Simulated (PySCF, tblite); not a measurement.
# C₁₁H₁₂Se: geometry, infrared bands, NMR shifts, spin-spin couplings and electronic excitations, part 2 of 3

tblite 0.8.0 and PySCF 2.14.0. Atoms count from 0.

### Step 6. Indirect couplings: B3LYP/pcSseg-1+pcJ-1

The job: settings as JSON, then the geometry in Å.

```
{"job": {"kind": "j", "xc": "B3LYP", "basis": "pcJ-1"}, "charge": 0, "multiplicity": 1}
C      2.456847     0.464260    -0.541667
C      0.978312     0.654454    -0.356623
C      0.458755     1.944244    -0.321399
C     -0.909107     2.131227    -0.142440
Se    -1.818309     3.770985    -0.071142
C     -3.381005     2.781412     0.180963
C     -3.164542     1.442399     0.197357
C     -1.789438     1.038207     0.020010
C     -1.262039    -0.274765    -0.006954
C     -2.168750    -1.458738     0.183436
C      0.112105    -0.460365    -0.211043
C      0.685018    -1.850447    -0.253478
H      2.975782     1.432061    -0.571044
H      2.898851    -0.128982     0.275040
H      2.687403    -0.064797    -1.481384
H      1.128374     2.800328    -0.433617
H     -4.340410     3.285800     0.294480
H     -3.982876     0.733604     0.330900
H     -2.284286    -2.033995    -0.750669
H     -3.172338    -1.160719     0.508749
H     -1.772603    -2.152672     0.940377
H      0.997095    -2.189849     0.750402
H      1.572007    -1.907233    -0.898247
H     -0.039334    -2.584421    -0.630136
```

Method: B3LYP/pcJ-1 Se:pcSseg-1 indirect spin-spin coupling, non-relativistic, gas phase.

The program printed:

```text
coarse grid: 93976 points
cycle   1  E = -2827.6632924445  dE =  8.030e-01  |g| = 9.083e-01  |ddm| = 5.178e+00
cycle   2  E = -2827.5973075805  dE =  6.598e-02  |g| = 8.935e-01  |ddm| = 1.337e+00
cycle   3  E = -2827.7395961768  dE = -1.423e-01  |g| = 2.576e-01  |ddm| = 1.165e+00
cycle   4  E = -2827.7560218746  dE = -1.643e-02  |g| = 1.196e-01  |ddm| = 4.538e-01
cycle   5  E = -2827.7597302602  dE = -3.708e-03  |g| = 2.766e-02  |ddm| = 1.242e-01
cycle   6  E = -2827.7599329522  dE = -2.027e-04  |g| = 9.536e-03  |ddm| = 3.929e-02
cycle   7  E = -2827.7599535831  dE = -2.063e-05  |g| = 2.305e-03  |ddm| = 9.703e-03
cycle   8  E = -2827.7599546527  dE = -1.070e-06  |g| = 1.277e-03  |ddm| = 3.386e-03
final grid: 200832 points
cycle   9  E = -2827.7599856341  dE =  1.050e-06  |g| = 2.454e-03  |ddm| = 6.850e-03
cycle  10  E = -2827.7599803776  dE =  5.257e-06  |g| = 4.998e-03  |ddm| = 7.252e-03
cycle  11  E = -2827.7599872217  dE = -6.844e-06  |g| = 3.162e-04  |ddm| = 5.047e-03
cycle  12  E = -2827.7599872430  dE = -2.130e-08  |g| = 3.917e-05  |ddm| = 2.870e-04
cycle  13  E = -2827.7599872434  dE = -3.529e-10  |g| = 1.158e-05  |ddm| = 4.588e-05
converged SCF energy = -2827.7599872434

Indirect spin-spin couplings (Hz)
  i      j    bonds     total        FC       PSO       DSO        SD
  0 C   12 H    1    133.495   131.715     1.081     0.699         -
  0 C   13 H    1    133.265   131.431     1.122     0.712         -
  0 C   14 H    1    131.662   129.800     1.150     0.712         -
  0 C   15 H    3      6.055     6.096    -0.179     0.138         -
  0 C   16 H    6      0.207     0.260     0.177    -0.230         -
  0 C   18 H    5      0.319     0.321     0.152    -0.154         -
  0 C   19 H    5      0.446     0.451     0.220    -0.226         -
  0 C   20 H    5      0.241     0.240     0.137    -0.137         -
  0 C   21 H    4     -0.811    -0.810    -0.013     0.012         -
  0 C   22 H    4      0.496     0.409    -0.290     0.376         -
  0 C   23 H    4      0.836     0.826     0.260    -0.250         -
  1 C   12 H    2     -3.518    -3.288    -0.232     0.002         -
  1 C   13 H    2     -5.970    -5.983    -0.009     0.021         -
  1 C   14 H    2     -6.387    -6.450     0.041     0.022         -
  1 C   15 H    2      0.407     1.650    -1.143    -0.100         -
  1 C   17 H    5      0.303     0.340     0.177    -0.214         -
  1 C   18 H    4     -2.152    -2.141     0.153    -0.164         -
  1 C   19 H    4      0.547     0.564     0.226    -0.243         -
  1 C   20 H    4     -1.498    -1.495     0.148    -0.151         -
  1 C   21 H    3      2.507     2.604    -0.058    -0.039         -
  1 C   22 H    3      4.440     4.640    -0.409     0.209         -
  1 C   23 H    3      6.845     6.888     0.248    -0.291         -
  2 C   12 H    3      7.352     7.526    -0.451     0.277         -
  2 C   13 H    3      5.408     5.461     0.164    -0.218         -
  2 C   14 H    3      4.580     4.645     0.122    -0.187         -
  2 C   15 H    1    166.787   165.285     0.333     1.169         -
  2 C   16 H    4      1.377     1.543     0.274    -0.439         -
  2 C   17 H    4      0.167     0.228     0.252    -0.313         -
  2 C   18 H    5      1.859     1.888     0.152    -0.182         -
  2 C   20 H    5      1.249     1.282     0.153    -0.185         -
  2 C   21 H    4     -1.930    -1.927     0.182    -0.185         -
  2 C   22 H    4     -0.592    -0.613     0.191    -0.170         -
  2 C   23 H    4      0.182     0.196     0.236    -0.250         -
  3 C   12 H    4      0.600     0.492     0.140    -0.032         -
  3 C   13 H    4     -0.695    -0.747     0.173    -0.121         -
  3 C   14 H    4     -1.174    -1.226     0.164    -0.113         -
  3 C   15 H    2      0.044     0.835    -0.915     0.124         -
  3 C   16 H    3      4.486     4.799     0.192    -0.505         -
  3 C   17 H    3      8.781     8.748     0.315    -0.281         -
  3 C   18 H    4     -1.494    -1.549     0.171    -0.116         -
  3 C   20 H    4     -0.568    -0.623     0.192    -0.137         -
  3 C   21 H    5      2.143     2.102     0.131    -0.089         -
  3 C   22 H    5      0.596     0.560     0.144    -0.109         -
  3 C   23 H    5      0.585     0.551     0.148    -0.114         -
  5 C   13 H    6      0.830     0.887     0.141    -0.197         -
  5 C   14 H    6      0.917     0.977     0.137    -0.197         -
  5 C   15 H    4     -0.185     0.090     0.187    -0.462         -
  5 C   16 H    1    195.798   194.724    -0.184     1.259         -
  5 C   17 H    2      6.963     8.168    -1.078    -0.128         -
  5 C   18 H    5      0.787     0.728     0.184    -0.126         -
  5 C   19 H    5      0.177     0.043     0.101     0.034         -
  5 C   20 H    5      0.537     0.490     0.211    -0.164         -
  5 C   21 H    6     -0.596    -0.582     0.141    -0.155         -
  6 C   13 H    6     -0.860    -0.849     0.157    -0.168         -
  6 C   14 H    6     -0.962    -0.950     0.156    -0.168         -
  6 C   16 H    2      4.247     5.371    -0.868    -0.256         -
  6 C   17 H    1    171.905   170.493     0.322     1.090         -
  6 C   18 H    4     -0.914    -0.911     0.005    -0.007         -
  6 C   19 H    4      0.424     0.345    -0.451     0.530         -
  6 C   20 H    4     -0.205    -0.206     0.100    -0.100         -
  6 C   21 H    5      0.584     0.577     0.136    -0.129         -
  6 C   22 H    5      0.557     0.557     0.185    -0.185         -
  6 C   23 H    5      0.296     0.271     0.113    -0.089         -
  7 C   13 H    5      1.338     1.356     0.119    -0.137         -
  7 C   14 H    5      1.518     1.534     0.121    -0.137         -
  7 C   15 H    3      6.552     6.588     0.270    -0.307         -
  7 C   16 H    3     10.196    10.250     0.299    -0.352         -
  7 C   17 H    2      5.744     6.275    -0.508    -0.024         -
  7 C   18 H    3      3.417     3.443     0.049    -0.075         -
  7 C   19 H    3      5.004     5.174    -0.510     0.339         -
  7 C   20 H    3      5.035     5.046     0.151    -0.163         -
  7 C   21 H    4     -2.061    -2.067     0.139    -0.133         -
  7 C   22 H    4      0.155     0.160     0.189    -0.195         -
  7 C   23 H    4     -0.560    -0.584     0.137    -0.113         -
  8 C   12 H    4      0.558     0.568     0.234    -0.244         -
  8 C   13 H    4     -1.536    -1.536     0.150    -0.151         -
  8 C   14 H    4     -1.739    -1.737     0.158    -0.160         -
  8 C   15 H    4     -1.534    -1.547     0.308    -0.296         -
  8 C   16 H    4      0.280     0.246     0.295    -0.261         -
  8 C   17 H    3      1.611     1.739    -0.253     0.126         -
  8 C   18 H    2     -6.574    -6.661     0.030     0.057         -
  8 C   19 H    2     -3.690    -3.536    -0.200     0.046         -
  8 C   20 H    2     -5.646    -5.629    -0.071     0.053         -
  8 C   21 H    3      3.200     3.311    -0.066    -0.045         -
  8 C   22 H    3      7.020     7.068     0.239    -0.287         -
  8 C   23 H    3      4.537     4.771    -0.445     0.210         -
  9 C   12 H    5      0.445     0.451     0.222    -0.228         -
  9 C   13 H    5      0.279     0.281     0.135    -0.137         -
  9 C   14 H    5      0.326     0.328     0.146    -0.148         -
  9 C   15 H    5      0.391     0.395     0.284    -0.288         -
  9 C   17 H    4      0.394     0.335    -0.234     0.293         -
  9 C   18 H    1    131.851   129.954     1.154     0.744         -
  9 C   19 H    1    133.029   131.195     1.072     0.762         -
  9 C   20 H    1    133.848   131.999     1.099     0.749         -
  9 C   21 H    4     -1.139    -1.131    -0.019     0.011         -
  9 C   22 H    4      0.879     0.874     0.248    -0.243         -
  9 C   23 H    4      0.498     0.413    -0.309     0.394         -
 10 C   12 H    3      7.542     7.588     0.283    -0.328         -
 10 C   13 H    3      2.855     2.998    -0.250     0.107         -
 10 C   14 H    3      2.585     2.726    -0.211     0.070         -
 10 C   15 H    3      6.632     6.707     0.266    -0.341         -
 10 C   16 H    5      0.837     0.891     0.199    -0.253         -
 10 C   17 H    4     -0.547    -0.588     0.214    -0.174         -
 10 C   18 H    3      3.055     3.209    -0.203     0.049         -
 10 C   19 H    3      7.796     7.848     0.264    -0.317         -
 10 C   20 H    3      3.701     3.887    -0.328     0.143         -
 10 C   21 H    2     -6.586    -6.695     0.061     0.048         -
 10 C   22 H    2     -4.489    -4.404    -0.120     0.035         -
 10 C   23 H    2     -4.373    -4.276    -0.129     0.031         -
 11 C   12 H    4      1.579     1.570     0.294    -0.286         -
 11 C   15 H    4      0.826     0.820     0.275    -0.269         -
 11 C   18 H    4     -0.447    -0.445    -0.132     0.130         -
 11 C   19 H    4      1.654     1.647     0.277    -0.270         -
 11 C   21 H    1    130.680   128.736     1.203     0.740         -
 11 C   22 H    1    132.862   131.019     1.086     0.757         -
 11 C   23 H    1    133.447   131.614     1.074     0.759         -
 12 H   13 H    2    -13.957   -14.093     2.385    -2.249         -
 12 H   14 H    2    -14.715   -14.866     2.383    -2.232         -
 12 H   16 H    7     -0.265    -0.012     0.600    -0.854         -
 12 H   19 H    6      0.173     0.221     0.854    -0.901         -
 12 H   22 H    5      0.162     0.124     0.975    -0.938         -
 12 H   23 H    5      0.504     0.537     1.349    -1.382         -
 13 H   14 H    2    -18.430   -18.637     2.332    -2.125         -
 13 H   15 H    4     -1.091    -1.130     0.854    -0.815         -
 13 H   16 H    7     -0.742    -0.565     0.641    -0.819         -
 13 H   17 H    7      0.213     0.261     0.647    -0.695         -
 13 H   18 H    6     -0.900    -0.875     0.597    -0.621         -
 13 H   20 H    6     -0.600    -0.595     0.182    -0.187         -
 13 H   21 H    5      1.144     1.078    -1.173     1.239         -
 13 H   22 H    5      1.054     0.962    -1.397     1.489         -
 13 H   23 H    5      0.268     0.265     0.995    -0.992         -
 14 H   15 H    4     -1.314    -1.355     0.703    -0.662         -
 14 H   16 H    7     -0.818    -0.637     0.635    -0.816         -
 14 H   17 H    7      0.241     0.291     0.650    -0.701         -
 14 H   18 H    6     -0.993    -0.975     0.274    -0.292         -
 14 H   20 H    6     -0.695    -0.674     0.551    -0.572         -
 14 H   21 H    5      1.417     1.454     0.431    -0.468         -
 14 H   23 H    5      0.809     0.824     0.533    -0.547         -
 15 H   16 H    5     -0.652     0.049     1.013    -1.714         -
 15 H   17 H    5      0.739     0.946     1.239    -1.446         -
 15 H   18 H    6     -1.375    -1.332     0.972    -1.015         -
 15 H   19 H    6     -0.159    -0.089     1.029    -1.100         -
 15 H   20 H    6     -0.947    -0.910     0.980    -1.018         -
 15 H   21 H    5      0.714     0.713     0.927    -0.926         -
 15 H   22 H    5      0.381     0.352     0.816    -0.787         -
 15 H   23 H    5      0.695     0.710     1.162    -1.176         -
 16 H   17 H    3      7.386     7.307     0.322    -0.243         -
 16 H   18 H    6     -0.471    -0.465     0.649    -0.654         -
 16 H   20 H    6     -0.345    -0.326     0.748    -0.766         -
 16 H   21 H    7      0.178     0.274     0.610    -0.705         -
 17 H   18 H    5      0.289     0.214    -0.070     0.145         -
 17 H   19 H    5     -0.220    -0.655    -3.176     3.612         -
 17 H   20 H    5      0.225     0.154     0.407    -0.336         -
 17 H   21 H    6     -0.271    -0.268     0.510    -0.513         -
 18 H   19 H    2    -15.419   -15.616     2.260    -2.063         -
 18 H   20 H    2    -18.539   -18.760     2.278    -2.058         -
 18 H   21 H    5      2.257     2.297     0.540    -0.580         -
 18 H   22 H    5      1.112     1.132     0.528    -0.548         -
 19 H   20 H    2    -14.233   -14.405     2.226    -2.054         -
 19 H   21 H    5      0.156     0.177     0.902    -0.924         -
 19 H   22 H    5      0.672     0.699     1.336    -1.363         -
 20 H   21 H    5      1.453     1.381    -1.259     1.331         -
 20 H   22 H    5      0.261     0.248     0.976    -0.964         -
 20 H   23 H    5      1.066     0.938    -1.758     1.887         -
 21 H   22 H    2    -17.437   -17.630     2.234    -2.041         -
 21 H   23 H    2    -17.058   -17.248     2.245    -2.055         -
 22 H   23 H    2    -14.073   -14.212     2.193    -2.055         -
```

It took 2.1 min on 2 threads of Intel Xeon 6975P-C, shared host; peak memory 3.8 GiB.

Beyond four bonds or across contacts, the largest of 1 Hz or more: H18–H21 2.3 Hz, C3–H21 2.1 Hz, C2–H18 1.9 Hz, C7–H14 1.5 Hz.

Couplings of 1 Hz or more over one to four bonds, nine at most for each number, with means over like pairs (isotopes 13C, 1H):

```tsv
pair	bonds	J (Hz)	Fermi contact (Hz)	dihedral (°)
C5–H16	1	195.8	194.7	–
C6–H17	1	171.9	170.5	–
C2–H15	1	166.8	165.3	–
C9–H18	1	132.9	131.0	–
C0–H12	1	132.8	131.0	–
C11–H21	1	132.3	130.5	–
H21–H22	2	-16.2	-16.4	–
H18–H19	2	-16.1	-16.3	–
H12–H13	2	-15.7	-15.9	–
C5–H17	2	7.0	8.2	–
C7–H17	2	5.7	6.3	–
C8–H18	2	-5.3	-5.3	–
C1–H12	2	-5.3	-5.2	–
C10–H21	2	-5.1	-5.1	–
C6–H16	2	4.2	5.4	–
C7–H16	3	10.2	10.2	180
C3–H17	3	8.8	8.7	180
H16–H17	3	7.4	7.3	0
C10–H15	3	6.6	6.7	180
C7–H15	3	6.6	6.6	-179
C0–H15	3	6.1	6.1	0
C2–H12	3	5.8	5.9	–
C8–H21	3	4.9	5.0	–
C10–H18	3	4.9	5.0	–
C8–H15	4	-1.5	-1.5	–
C2–H16	4	1.4	1.5	–
C1–H18	4	-1.0	-1.0	–
```

Means hide unlike values in this fixed geometry: C10–H18 from 3.1 to 7.8 Hz. They hold only if the pairs exchange fast.

The spin-dipole term was not solved, so all couplings lack that part.

The response was solved for the nuclei of H alone, so couplings that need other nuclei can be missing.

Joined with the shifts from before (PBE0/pcSseg-1, unscaled), the couplings predict the line list below for 300 MHz.

1H NMR δ 7.65 (s, 1H), 7.52 (d, J = 7.4 Hz, 1H), 7.42 (d, J = 7.4 Hz, 1H), 2.61 (s, 3H), 2.39 (s, 3H), 2.28 (s, 3H).

[end of part 2 of 3]
